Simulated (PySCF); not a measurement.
# C2H2BF (SMILES C#CBF): levels of theory compared

Aim: a comparison of 5 runs (HF/def2-SVP, B3LYP/6-31G*, B2PLYP/pcseg-1, PBE0/def2-SVP, SVWN5/6-31G**) of C2H2BF. Input form: a Python script.

The results are computed with PySCF 2.14.0.

### Step 1. Starting point

C2H2BF has 6 atoms, charge 0, and is taken as a singlet. As SMILES, `C#CBF`. The shape is that of a PBE0-D4/def2-TZVP optimisation.

Bond lengths: C1–C2 1.206 Å, C2–B3 1.520 Å, B3–F4 1.320 Å, C1–H5 1.066 Å, B3–H6 1.195 Å. Angles: C1–C2–B3 177.2°, C2–B3–F4 119.6°, C2–C1–H5 179.5°, C2–B3–H6 122.2°, F4–B3–H6 118.2°.

### Step 2. Energy and forces at HF/def2-SVP (run 1)

Input file calc.py:

```python
import pyscf.grad
from pyscf import gto, scf

molecule = gto.M(
    atom=[
    ('C', (-0.021100, 0.988400, -1.258500)),
    ('C', (0.000900, 0.222400, -0.327200)),
    ('B', (0.026000, -0.684600, 0.891800)),
    ('F', (0.064900, -1.994400, 0.729000)),
    ('H', (-0.040400, 1.658500, -2.087600)),
    ('H', (0.011700, -0.254300, 2.006400)),
],
    basis='def2-svp',
    max_memory=1860,
    spin=0,
    verbose=3,
)

calc0 = scf.RHF(molecule)
calc0.conv_tol = 1e-10
calc0.kernel()
if not calc0.converged:
    calc0 = calc0.newton().run(calc0.mo_coeff, calc0.mo_occ)

e_tot = calc0.e_tot
print(f'total energy: {e_tot:.8f} hartree')
grad = calc0.Gradients().kernel()
dip = calc0.dip_moment()
pop, q = calc0.mulliken_pop()
```

Command:

```bash
$ OMP_NUM_THREADS=1 python calc.py
```

What it wrote:

```text
converged SCF energy = -200.862545141126
total energy: -200.86254514 hartree
--------------- RHF gradients ---------------
         x                y                z
0 C    -0.0003566703     0.0123131988    -0.0142809307
1 C     0.0005986706    -0.0203813318     0.0241566877
2 B    -0.0004440417     0.0151072968    -0.0092231001
3 F     0.0002087855    -0.0070321249    -0.0011528254
4 H    -0.0000014054    -0.0001738368     0.0002474221
5 H    -0.0000053386     0.0001667980     0.0002527465
----------------------------------------------
Dipole moment(X, Y, Z, Debye): -0.04869,  1.64887, -0.64419
 ** Mulliken pop  **
pop of  0 C 1s            1.99021
pop of  0 C 2s            0.88655
pop of  0 C 3s            0.43549
pop of  0 C 2px           0.50534
pop of  0 C 2py           0.68282
pop of  0 C 2pz           0.72825
pop of  0 C 3px           0.35382
pop of  0 C 3py           0.27922
pop of  0 C 3pz           0.20101
pop of  0 C 3dxy          0.00426
pop of  0 C 3dyz          0.00809
pop of  0 C 3dz^2         0.00894
pop of  0 C 3dxz          0.00632
pop of  0 C 3dx2-y2       0.00377
pop of  1 C 1s            1.99010
pop of  1 C 2s            0.88609
pop of  1 C 3s            0.41217
pop of  1 C 2px           0.59357
pop of  1 C 2py           0.65998
pop of  1 C 2pz           0.71967
pop of  1 C 3px           0.45554
pop of  1 C 3py           0.21963
pop of  1 C 3pz           0.14011
pop of  1 C 3dxy          0.00293
pop of  1 C 3dyz          0.00876
pop of  1 C 3dz^2         0.01015
pop of  1 C 3dxz          0.00382
pop of  1 C 3dx2-y2       0.00418
pop of  2 B 1s            1.99033
pop of  2 B 2s            0.78742
pop of  2 B 3s            0.08184
pop of  2 B 2px           0.12760
pop of  2 B 2py           0.54720
pop of  2 B 2pz           0.72055
pop of  2 B 3px           0.05633
pop of  2 B 3py           0.02137
pop of  2 B 3pz           0.06564
pop of  2 B 3dxy          0.02843
pop of  2 B 3dyz          0.05574
pop of  2 B 3dz^2         0.03275
pop of  2 B 3dxz          0.00527
pop of  2 B 3dx2-y2       0.03273
pop of  3 F 1s            1.99144
pop of  3 F 2s            1.12452
pop of  3 F 3s            0.74791
pop of  3 F 2px           1.11378
pop of  3 F 2py           1.04775
pop of  3 F 2pz           1.19375
pop of  3 F 3px           0.73735
pop of  3 F 3py           0.54050
pop of  3 F 3pz           0.71633
pop of  3 F 3dxy          0.00166
pop of  3 F 3dyz          0.00160
pop of  3 F 3dz^2         0.00101
pop of  3 F 3dxz          0.00003
pop of  3 F 3dx2-y2       0.00276
pop of  4 H 1s            0.73220
pop of  4 H 2s            0.14751
pop of  4 H 2px           0.00385
pop of  4 H 2py           0.01133
pop of  4 H 2pz           0.01483
pop of  5 H 1s            0.75782
pop of  5 H 2s            0.34317
pop of  5 H 2px           0.00024
pop of  5 H 2py           0.00256
pop of  5 H 2pz           0.01211
 ** Mulliken atomic charges  **
charge of    0C =     -0.09408
charge of    1C =     -0.10671
charge of    2B =      0.44679
charge of    3F =     -0.22039
charge of    4H =      0.09028
charge of    5H =     -0.11590
```

It took 6.3 s on 1 thread of Intel Xeon at 2.50GHz (Skylake/Cascade Lake), shared host; peak memory 0.14 GiB.

### Step 3. Energy and forces at B3LYP/6-31G(d) (spherical functions) (run 2)

Input file start.xyz:

```xyz
6

C     -0.021100     0.988400    -1.258500
C      0.000900     0.222400    -0.327200
B      0.026000    -0.684600     0.891800
F      0.064900    -1.994400     0.729000
H     -0.040400     1.658500    -2.087600
H      0.011700    -0.254300     2.006400
```

Input file calc.py:

```python
# C#CBF
from pyscf import gto, dft

mol = gto.M(
    atom='start.xyz',
    verbose=3,
    basis='6-31g*',
    spin=0,
    max_memory=1860,
)

ks = dft.RKS(mol)
ks.xc = 'b3lyp'
ks.conv_tol = 1e-10
ks.grids.level = 5
ks.kernel()
if not ks.converged:
    ks = ks.newton().run(ks.mo_coeff, ks.mo_occ)

e_tot = ks.e_tot
print('Final energy', e_tot)
grad = ks.nuc_grad_method().kernel()
ks.analyze()
```

Command:

```bash
$ OMP_NUM_THREADS=1 python calc.py
```

What it wrote:

```text
converged SCF energy = -202.089400509007
[... 14 lines left out ...]
MO #4   energy= -6.81497901082939  occ= 2
[... 7 lines left out ...]
MO #12  energy= -0.35012439737726  occ= 2
[... 7 lines left out ...]
MO #20  energy= 0.224010935638359  occ= 0
[... 7 lines left out ...]
MO #28  energy= 0.583845625795649  occ= 0
[... 7 lines left out ...]
MO #36  energy= 1.16897332198863   occ= 0
[... 7 lines left out ...]
MO #44  energy= 1.54258863932089   occ= 0
[... 7 lines left out ...]
MO #52  energy= 1.9741539656685    occ= 0
[... 7 lines left out ...]
MO #60  energy= 3.33481838088613   occ= 0
[... 7 lines left out ...]
Dipole moment(X, Y, Z, Debye): -0.03650,  1.24991, -0.80945
```

Run time: 26 s. Hardware: 1 thread of Intel Xeon at 2.50GHz (Skylake/Cascade Lake), shared host; peak memory 0.6 GiB.

Runs 3 to 4 aren't shown in full; the table further down has their settings and results.

### Step 4. Energy and gradient at SVWN5/6-31G(d,p) (spherical functions) (run 5)

Input file geometry.xyz:

```xyz
6
C2H2BF
C     -0.021100     0.988400    -1.258500
C      0.000900     0.222400    -0.327200
B      0.026000    -0.684600     0.891800
F      0.064900    -1.994400     0.729000
H     -0.040400     1.658500    -2.087600
H      0.011700    -0.254300     2.006400
```

Input file job.py:

```python
# C#CBF
import pyscf.grad
from pyscf import gto, dft

mol = gto.M(
    atom='geometry.xyz',
    max_memory=1860,
    verbose=4,
    basis='6-31g**',
    charge=0,
)

mf = dft.RKS(mol)
mf.xc = 'svwn'
mf.grids.level = 5
mf.conv_tol = 1e-10
mf.kernel()
if not mf.converged:
    mf = mf.newton().run(mf.mo_coeff, mf.mo_occ)

energy = mf.e_tot
print('E(%s) = %.9f' % ('SVWN5', energy))
grad = mf.Gradients().kernel()
dip = mf.dip_moment()
pop, q = mf.mulliken_pop()
```

Command:

```bash
$ OMP_NUM_THREADS=1 python job.py
```

What it wrote:

```text
PySCF version 2.14.0

[... 78 lines left out ...]
converged SCF energy = -200.436144515211
[... 14 lines left out ...]
Dipole moment(X, Y, Z, Debye): -0.03395,  1.16630, -0.86696
[... 73 lines left out ...]
charge of    5H =     -0.05075
```

Wall time 19 s (1 thread of Intel Xeon at 2.50GHz (Skylake/Cascade Lake), shared host); peak memory 0.36 GiB.

### Step 5. Overview of the runs

| run | level | integration grid | task | energy (Eh) | dipole moment (D) | HOMO energy (eV) | LUMO energy (eV) | wall time |
| --- | --- | --- | --- | --- | --- | --- | --- | --- |
| 1 | HF/def2-SVP | – | gradient | -200.862545 | 1.77 | -11.39 | 1.98 | 6.3 s |
| 2 | B3LYP/6-31G* (spherical functions) | 5 | gradient | -202.089401 | 1.49 | -7.97 | -1.62 | 26 s |
| 3 | B2PLYP/pcseg-1 | 5 | energy | -201.864726 | 1.70 | -9.65 | -0.46 | 23 s |
| 4 | PBE0/def2-SVP | 5 | gradient | -201.707006 | 1.54 | -8.56 | -1.77 | 29 s |
| 5 | SVWN5/6-31G** (spherical functions) | 5 | gradient | -200.436145 | 1.45 | -7.12 | -2.68 | 19 s |

### Step 6. Outcome

```
                       quantity          value
            run 5: total energy  -200.43614 Eh
           run 5: dipole moment         1.45 D
             run 5: HOMO energy       -7.12 eV
             run 5: LUMO energy       -2.68 eV
           run 5: HOMO–LUMO gap        4.45 eV
run 5: largest force on an atom     1.948 eV/Å
```

The dipole moment (its size) runs from 1.45 D (SVWN5/6-31G**) to 1.77 D (HF/def2-SVP). The two ends differ in method and basis. The HOMO–LUMO gap runs from 4.45 eV (SVWN5/6-31G**) to 13.37 eV (HF/def2-SVP). Totals of different functionals can't be ranked against each other. All runs together took 1.7 min, the longest 29 s.
